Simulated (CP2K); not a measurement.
# BClOF (SMILES [O]B(F)Cl): AM1

Aim: the vertical electron affinity of BClOF at AM1, from 2 runs. 

The results are computed with CP2K 2026.2.

2 further runs of the same task are left out: 2 set aside as unsound or not needed.

## Step 1: Starting point

BClOF: 4 atoms, total charge 0, spin state doublet. SMILES: `[O]B(F)Cl`. The shape is that of a GFN2-xTB optimisation.

Bond lengths: O1–B2 1.237 Å, B2–F3 1.303 Å, B2–Cl4 1.933 Å. Angles: O1–B2–F3 145.2°, O1–B2–Cl4 101.7°, F3–B2–Cl4 113.1°.

## Step 2: Energy and forces at AM1

Contents of run.inp:

```
&GLOBAL
   PROJECT_NAME run
   RUN_TYPE ENERGY_FORCE
   PRINT_LEVEL MEDIUM
&END GLOBAL

&FORCE_EVAL
   METHOD QS
   &DFT
      CHARGE 0
      MULTIPLICITY 2
      UKS T
      &QS
         METHOD AM1
         EPS_DEFAULT 1.0E-10
         &SE
            &COULOMB
               CUTOFF [angstrom] 50
               RC_RANGE [angstrom] 0
            &END COULOMB
            &EXCHANGE
               CUTOFF [angstrom] 50
               RC_RANGE [angstrom] 0
            &END EXCHANGE
         &END SE
      &END QS
      &POISSON
         PERIODIC NONE
         POISSON_SOLVER ANALYTIC
      &END POISSON
      &SCF
         SCF_GUESS ATOMIC
         EPS_SCF 1.0E-07
         MAX_SCF 40
         &OT ON
            MINIMIZER CG
            PRECONDITIONER FULL_ALL
         &END OT
         &OUTER_SCF
            EPS_SCF 1.0E-07
            MAX_SCF 8
         &END OUTER_SCF
      &END SCF
      &PRINT
         &MOMENTS
            PERIODIC F
            REFERENCE COM
            MAX_MOMENT 1
         &END MOMENTS
         &MO_CUBES
            NLUMO 5
            NHOMO -1
            WRITE_CUBE F
         &END MO_CUBES
         &HIRSHFELD OFF
         &END HIRSHFELD
      &END PRINT
   &END DFT
   &SUBSYS
      &CELL
         ABC [angstrom] 10.4 10.3 9.3
         PERIODIC NONE
      &END CELL
      &COORD
         UNIT bohr
         O     -0.2770527    -2.3347944    -0.8601088
         B     -0.4748126    -0.0815417    -0.2712891
         F     -1.9019149     1.9214924    -0.3932709
         Cl     2.6537613     0.4948248     1.5246688
      &END COORD
      &TOPOLOGY
         &CENTER_COORDINATES
         &END CENTER_COORDINATES
      &END TOPOLOGY
   &END SUBSYS
   &PRINT
      &FORCES ON
      &END FORCES
   &END PRINT
&END FORCE_EVAL
```

On the command line:

```sh
$ OMP_NUM_THREADS=1 cp2k.psmp run.inp > run.out
```

What it wrote:

```text
CP2K| version string:                                       CP2K version 2026.2
[...]
 GLOBAL| Method name                                                        CP2K
[...]
 GLOBAL| Run type                                                   ENERGY_FORCE
[...]
                             - Atoms:                                          4
[...]
                             - Spherical basis functions:                     16
[...]
 Number of electrons:                                                         12
[...]
     1 OT CG       0.15E+00    0.0     0.19264106       -42.6299294209 -4.26E+01
[...]
    23 OT CG       0.11E+01    0.0     0.00000010       -45.9479470017 -1.99E-11
  *** SCF run converged in    23 steps ***
  Core-core repulsion energy [eV]:                           1197.19759920568595
  Core Hamiltonian energy [eV]:                             -2059.85390976563440
  Two-electron integral energy [eV]:                         -775.30182544975185
  Electronic energy [eV]:                                   -2447.50482249050992
  Total energy [eV]:                                        -1250.30722328482420
  Atomic reference energy [eV]:                              1244.84930310530217
  Heat of formation [kcal/mol]:                              -125.86263933462946
[...]
 SE_DIPOLE| Moment [Debye]          0.91227784      -0.16015140       0.42390737
 SE_DIPOLE| Derivative [a.u.]       0.00000000       0.00000000       0.00000000
 *** WARNING in qs_scf_post_se.F:140 :: Printing of MO cube files not ***
 *** implemented for Semi-Empirical method.                           ***
 ENERGY| Total FORCE_EVAL ( QS ) energy [hartree]            -45.947947001738058
 FORCES| Atomic forces [hartree/bohr]
 FORCES|   Atom     x               y               z               |f|
 FORCES|      1 -4.70206406E-03 -3.84252768E-02 -1.42497919E-02   4.12512772E-02
 FORCES|      2  2.74579413E-02  6.38280424E-02  3.38866233E-02   7.73062791E-02
 FORCES|      3 -5.11197508E-03 -1.69589489E-02 -7.89297630E-03   1.93916816E-02
 FORCES|      4 -1.76439022E-02 -8.44381671E-03 -1.17438552E-02   2.28149832E-02
 FORCES| Sum     3.33066907E-16 -5.82867088E-16  1.11022302E-16
 FORCES| Total atomic force                                       6.80436300E-16
[...]
```

It took 1.7 s on 1 thread of Arm Neoverse V1, shared host.

## Step 3: The singlet anion

Contents of gas.inp:

```
&GLOBAL
  PROJECT gas
  RUN_TYPE ENERGY_FORCE
  PRINT_LEVEL MEDIUM
&END

&FORCE_EVAL
  METHOD Quickstep
  &DFT
    CHARGE -1
    &QS
      METHOD AM1
      EPS_DEFAULT 1.0E-10
      &SE
        &COULOMB
          CUTOFF [angstrom] 50
          RC_RANGE [angstrom] 0
        &END
        &EXCHANGE
          CUTOFF [angstrom] 50
          RC_RANGE [angstrom] 0
        &END
      &END
    &END
    &POISSON
      PERIODIC NONE
      POISSON_SOLVER ANALYTIC
    &END
    &SCF
      SCF_GUESS ATOMIC
      EPS_SCF 1.0E-07
      MAX_SCF 30
      &OT
        MINIMIZER DIIS
        PRECONDITIONER FULL_SINGLE_INVERSE
      &END
      &OUTER_SCF
        EPS_SCF 1.0E-07
        MAX_SCF 5
      &END
    &END
    &PRINT
      &MOMENTS
        PERIODIC F
        REFERENCE COM
        MAX_MOMENT 1
      &END
      &MO_CUBES
        NLUMO 5
        NHOMO -1
        WRITE_CUBE F
      &END
      &HIRSHFELD OFF
      &END
    &END
  &END
  &SUBSYS
    &CELL
      ABC 10.4 10.3 9.3
      PERIODIC NONE
    &END
    &COORD
      UNIT bohr
      O     -0.2770527    -2.3347944    -0.8601088
      B     -0.4748126    -0.0815417    -0.2712891
      F     -1.9019149     1.9214924    -0.3932709
      Cl     2.6537613     0.4948248     1.5246688
    &END
    &TOPOLOGY
      &CENTER_COORDINATES
      &END
    &END
  &END
  &PRINT
    &FORCES ON
    &END
  &END
&END
```

On the command line:

```sh
$ OMP_NUM_THREADS=1 cp2k.psmp gas.inp > gas.out
```

What it wrote:

```text
CP2K| version string:                                       CP2K version 2026.2
[...]
 GLOBAL| Method name                                                        CP2K
[...]
 GLOBAL| Run type                                                   ENERGY_FORCE
[...]
                             - Atoms:                                          4
[...]
                             - Spherical basis functions:                     16
[...]
 Number of electrons:                                                         24
[...]
     1 OT DIIS     0.80E-01    0.0     0.41340109       -42.8653464913 -4.29E+01
[...]
    17 OT DIIS     0.80E-01    0.0     0.00000006       -46.0915101875 -4.97E-13
  *** SCF run converged in    17 steps ***
  Core-core repulsion energy [eV]:                           1197.19759920568595
  Core Hamiltonian energy [eV]:                             -2136.42030205482524
  Two-electron integral energy [eV]:                         -629.98214678471788
  Electronic energy [eV]:                                   -2451.41137544718413
  Total energy [eV]:                                        -1254.21377624149795
  Atomic reference energy [eV]:                              1244.84930310530217
  Heat of formation [kcal/mol]:                              -215.94989778744829
[...]
 SE_DIPOLE| Moment [Debye]          1.25246706      -2.34669106      -0.07173593
 SE_DIPOLE| Derivative [a.u.]       0.00000000       0.00000000       0.00000000
 *** WARNING in qs_scf_post_se.F:140 :: Printing of MO cube files not ***
 *** implemented for Semi-Empirical method.                           ***
 ENERGY| Total FORCE_EVAL ( QS ) energy [hartree]            -46.091510187539100
 FORCES| Atomic forces [hartree/bohr]
 FORCES|   Atom     x               y               z               |f|
 FORCES|      1 -4.31043945E-02  1.03546111E-02 -1.91629209E-02   4.82951792E-02
 FORCES|      2  4.84444723E-02 -4.26985528E-02  1.20459467E-02   6.56897111E-02
 FORCES|      3 -1.70056645E-02  7.34302331E-03 -6.56975354E-03   1.96538616E-02
 FORCES|      4  1.16655866E-02  2.50009184E-02  1.36867277E-02   3.07970509E-02
 FORCES| Sum     2.22044605E-16 -1.11022302E-16  4.44089210E-16
 FORCES| Total atomic force                                       5.08768105E-16
[...]
```

Run time: 0.67 s. Hardware: 1 thread of Arm Neoverse V1, shared host.

## Step 4: What came out

Level: AM1.

| quantity | value |
| --- | --- |
| doublet BClOF: total energy | -45.94795 Eh |
| doublet BClOF: dipole moment | 1.02 D |
| doublet BClOF: heat of formation at this unrelaxed shape | -125.9 kcal/mol |
| doublet BClOF: largest force on an atom | 3.975 eV/Å |
| singlet anion: total energy | -46.09151 Eh |
| singlet anion: heat of formation at this unrelaxed shape | -215.9 kcal/mol |
| singlet anion: largest force on an atom | 3.378 eV/Å |
| vertical electron affinity (to the singlet anion) | 3.907 eV |

What this shows: At fixed nuclei the extra electron is bound by 3.91 eV (377 kJ/mol). The largest force (doublet BClOF) is 3.98 eV/Å: the shape isn't a stationary point for this species at this level. A minimal valence basis can't be trusted even for the sign of an electron affinity.
